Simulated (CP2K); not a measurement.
**CH7BN2OSi (SMILES NC1OB1N[SiH3]) at GFN2-xTB**

Aim: the vertical ionisation energy of CH7BN2OSi at GFN2-xTB, from 2 runs. 

The results are computed with CP2K 2026.2.

5 further runs of the same task are left out: 2 that didn't finish, 3 set aside as unsound or not needed.

## Step 1: The system as given

The species is CH7BN2OSi (13 atoms), meant as a singlet with charge 0. As SMILES, `NC1OB1N[SiH3]`. Geometry: a rough force-field guess. This is one conformer, not always the lowest.

Bond lengths: N1–C2 1.486 Å, C2–O3 1.397 Å, C2–B4 1.572 Å, O3–B4 1.579 Å, B4–N5 1.498 Å, N5–Si6 1.768 Å, N1–H7 1.022 Å, N1–H8 0.988 Å, C2–H9 1.070 Å, N5–H10 1.055 Å, Si6–H11 1.442 Å, Si6–H12 1.452 Å, Si6–H13 1.434 Å. Some angles: N1–C2–O3 113.7°, N1–C2–B4 114.8°, O3–C2–B4 63.9°, C2–O3–B4 63.4°, C2–B4–O3 52.6°, C2–B4–N5 147.2°, O3–B4–N5 143.8°, B4–N5–Si6 109.3°, N1–C2–H9 116.0°, O3–C2–H9 114.1°.

## Step 2: Energy and gradient at GFN2-xTB

The input, qs.inp:

```
&GLOBAL
  PROJECT qs
  RUN_TYPE ENERGY_FORCE
  PRINT_LEVEL MEDIUM
&END

&FORCE_EVAL
  METHOD QUICKSTEP
  &DFT
    &QS
      METHOD XTB
      EPS_DEFAULT 1.0E-10
      &XTB
        GFN_TYPE TBLITE
        &TBLITE
          METHOD GFN2
        &END
        CHECK_ATOMIC_CHARGES F
      &END
    &END
    &POISSON
      PERIODIC NONE
      POISSON_SOLVER ANALYTIC
    &END
    &SCF
      SCF_GUESS ATOMIC
      EPS_SCF 1.0E-06
      MAX_SCF 150
      ADDED_MOS 2
      &DIAGONALIZATION
        ALGORITHM STANDARD
      &END
      &MIXING
        METHOD DIRECT_P_MIXING
        ALPHA 0.4
      &END
      &SMEAR ON
        METHOD FERMI_DIRAC
        ELECTRONIC_TEMPERATURE [K] 300
      &END
    &END
    &PRINT
      &MOMENTS
        PERIODIC F
        REFERENCE COM
        MAX_MOMENT 1
      &END
      &MO ON
        ENERGIES T
        OCCUPATION_NUMBERS T
        NDIGITS 6
        &EACH
          QS_SCF 0
        &END
        ADD_LAST NUMERIC
      &END
      &HIRSHFELD OFF
      &END
    &END
  &END
  &SUBSYS
    &CELL
      ABC 14.8 16.4 17.7
      PERIODIC NONE
    &END
    &COORD
      N      7.795150     6.860150    11.364850
      C      7.310050     7.043250     9.971850
      O      5.982550     7.470250     9.890350
      B      7.090950     8.538850     9.540450
      N      7.450650     9.641650     8.592750
      Si     7.345950     9.043550     6.932150
      H      8.817450     6.859250    11.348050
      H      7.446050     5.992950    11.684050
      H      7.562450     6.266450     9.280750
      H      6.736550    10.407050     8.720950
      H      7.702750    10.098650     6.015950
      H      5.991650     8.592650     6.664850
      H      8.224550     7.924750     6.749650
    &END
  &END
  &PRINT
    &FORCES ON
    &END
  &END
&END
```

Started as:

```console
$ OMP_NUM_THREADS=1 cp2k.psmp -i qs.inp > qs.out 2>&1
```

The program printed:

```text
CP2K| version string:                                       CP2K version 2026.2
[...]
 GLOBAL| Method name                                                        CP2K
[...]
 GLOBAL| Run type                                                   ENERGY_FORCE
[...]
                             - Atoms:                                         13
[...]
                             - Spherical basis functions:                     36
[...]
 Number of electrons:                                                         34
[...]
  *** SCF run converged in    20 steps ***
[...]
  Fermi energy:                                                -0.28936553391318
[...]
 TB_DIPOLE| Moment [Debye]          1.87834858       1.52524124      -2.28507065
 TB_DIPOLE| Derivative [a.u.]       0.00000000       0.00000000       0.00000000
[...]
 ENERGY| Total FORCE_EVAL ( QS ) energy [hartree]            -18.556394580398678
 FORCES| Atomic forces [hartree/bohr]
 FORCES|   Atom     x               y               z               |f|
 FORCES|      1  4.15668084E-03  1.64815681E-02 -2.88667248E-02   3.34993714E-02
 FORCES|      2  2.35816372E-02  3.77778029E-02  2.48987941E-02   5.10216224E-02
 FORCES|      3  3.54844401E-02  6.73492942E-02 -1.73547150E-02   7.80785441E-02
 FORCES|      4 -3.05909643E-02 -5.43940380E-02 -1.48086055E-02   6.41390151E-02
 FORCES|      5 -4.49768480E-02 -1.61104219E-02  3.12795999E-02   5.71040798E-02
 FORCES|      6 -4.80892938E-03  1.44013262E-03  5.52246992E-03   7.46307294E-03
 FORCES|      7 -7.93188537E-03 -2.66067616E-03  1.82772126E-03   8.56356049E-03
 FORCES|      8 -3.91954405E-03 -2.08098538E-02  1.25355370E-02   2.46079769E-02
 FORCES|      9  2.12412473E-03 -1.45573162E-02 -8.32711260E-03   1.69046788E-02
 FORCES|     10  2.15702394E-02 -1.45692200E-02 -4.93094788E-03   2.64924828E-02
 FORCES|     11  2.31175465E-03  8.92127109E-03  3.29972136E-04   9.22183111E-03
 FORCES|     12 -5.68159051E-03 -1.35322243E-03 -3.61422606E-03   6.86835582E-03
 FORCES|     13  8.68088474E-03 -7.51532039E-03  1.50823739E-03   1.15806986E-02
[...]
```

Run time: 0.44 s. Hardware: 1 thread of Arm Neoverse N1, shared host; peak memory 0.14 GiB.

## Step 3: The doublet cation

The input, qs.inp:

```
&global
    project_name qs
    run_type ENERGY_FORCE
    print_level MEDIUM
&end global
&force_eval
    method QS
    &dft
        charge 1
        multiplicity 2
        unrestricted_kohn_sham T
        # Quickstep
        &qs
            method XTB
            eps_default 1.0E-10
            &xtb
                gfn_type TBLITE
                &tblite
                    method GFN2
                &end tblite
                check_atomic_charges F
            &end xtb
        &end qs
        # no periodic images
        &poisson
            periodic NONE
            poisson_solver ANALYTIC
        &end poisson
        # self-consistent field
        &scf
            scf_guess ATOMIC
            eps_scf 1.0E-06
            max_scf 150
            added_mos 2
            &diagonalization
                algorithm STANDARD
            &end diagonalization
            &mixing
                method DIRECT_P_MIXING
                alpha 0.4
            &end mixing
            &smear ON
                method FERMI_DIRAC
                electronic_temperature [K] 300
            &end smear
        &end scf
        &print
            &moments
                periodic F
                reference COM
                max_moment 1
            &end moments
            &mo ON
                energies T
                occupation_numbers T
                ndigits 6
                &each
                    qs_scf 0
                &end each
                add_last NUMERIC
            &end mo
            &hirshfeld OFF
            &end hirshfeld
        &end print
    &end dft
    # atoms, cell and kinds
    &subsys
        # vacuum box
        &cell
            abc [angstrom] 14.8 16.4 17.7
            periodic NONE
        &end cell
        &coord
            N      7.795150     6.860150    11.364850
            C      7.310050     7.043250     9.971850
            O      5.982550     7.470250     9.890350
            B      7.090950     8.538850     9.540450
            N      7.450650     9.641650     8.592750
            Si     7.345950     9.043550     6.932150
            H      8.817450     6.859250    11.348050
            H      7.446050     5.992950    11.684050
            H      7.562450     6.266450     9.280750
            H      6.736550    10.407050     8.720950
            H      7.702750    10.098650     6.015950
            H      5.991650     8.592650     6.664850
            H      8.224550     7.924750     6.749650
        &end coord
    &end subsys
    &print
        &forces ON
        &end forces
    &end print
&end force_eval
```

Started as:

```console
$ OMP_NUM_THREADS=1 cp2k.psmp qs.inp > qs.out
```

The program printed:

```text
CP2K| version string:                                       CP2K version 2026.2
[...]
 GLOBAL| Method name                                                        CP2K
[...]
 GLOBAL| Run type                                                   ENERGY_FORCE
[...]
                             - Atoms:                                         13
[...]
                             - Spherical basis functions:                     36
[...]
 Number of electrons:                                                         17
[...]
  *** SCF run converged in    45 steps ***
[...]
  Fermi energy:                                                -0.58796049987162
[...]
 TB_DIPOLE| Moment [Debye]          2.40343570      -0.10398691      -1.23083186
 TB_DIPOLE| Derivative [a.u.]       0.00000000       0.00000000       0.00000000
[...]
 ENERGY| Total FORCE_EVAL ( QS ) energy [hartree]            -18.076492572532441
 FORCES| Atomic forces [hartree/bohr]
 FORCES|   Atom     x               y               z               |f|
 FORCES|      1  7.61697950E-03  5.94376492E-03 -5.86716238E-02   5.94618042E-02
 FORCES|      2 -1.33462334E-03  1.78004220E-02  5.20644099E-02   5.50394315E-02
 FORCES|      3  6.22007209E-02  5.91189550E-02 -1.77780122E-02   8.76358274E-02
 FORCES|      4 -3.25904471E-02 -1.37068787E-02 -3.14039866E-02   4.72887528E-02
 FORCES|      5 -6.00058381E-02 -3.74598921E-02  5.49114567E-02   8.95500542E-02
 FORCES|      6  3.56625962E-03  7.22851621E-04 -2.01194352E-02   2.04458405E-02
 FORCES|      7 -4.16301253E-03 -3.34253784E-04  4.77280536E-03   6.34208719E-03
 FORCES|      8 -1.23243330E-02 -1.43422500E-02  2.18012824E-02   2.88597512E-02
 FORCES|      9  9.86971482E-03 -7.50717407E-03 -1.00098149E-02   1.59362897E-02
 FORCES|     10  2.60964482E-02 -9.07830195E-03 -1.69185620E-03   2.76821703E-02
 FORCES|     11  1.63505246E-03  9.63690648E-03  2.10492621E-03   9.99870379E-03
 FORCES|     12 -9.00801819E-03 -1.34707168E-03  3.50525438E-04   9.11492522E-03
 FORCES|     13  8.44109679E-03 -9.44707776E-03  3.66932291E-03   1.31895157E-02
[...]
```

Run time: 0.66 s. Hardware: 1 thread of Arm Neoverse N1, shared host; peak memory 0.14 GiB.

## Step 4: Outcome

Level: GFN2-xTB.

| quantity | value |
| --- | --- |
| singlet CH7BN2OSi: total energy | -18.55639 Eh |
| singlet CH7BN2OSi: dipole moment (from atomic charges alone) | 3.33 D |
| singlet CH7BN2OSi: HOMO energy | -9.98 eV |
| singlet CH7BN2OSi: LUMO energy | -7.00 eV |
| singlet CH7BN2OSi: HOMO–LUMO gap | 2.99 eV |
| singlet CH7BN2OSi: largest force on an atom | 4.015 eV/Å |
| doublet cation: total energy | -18.07649 Eh |
| doublet cation: HOMO energy (highest over α and β) | -16.11 eV |
| doublet cation: LUMO energy (lowest over α and β) | -15.89 eV |
| doublet cation: largest force on an atom | 4.605 eV/Å |
| vertical ionisation energy (to the doublet cation) | 13.059 eV |

The vertical ionisation energy comes to 13.06 eV (301 kcal/mol). The largest force (singlet CH7BN2OSi) is 4.01 eV/Å: the shape isn't a stationary point for this species at this level. No empirical shift is applied, and without it xTB methods put this difference several eV too high. The dipole (singlet CH7BN2OSi) comes from point charges on the atoms alone, without atomic dipoles, so it is partial.
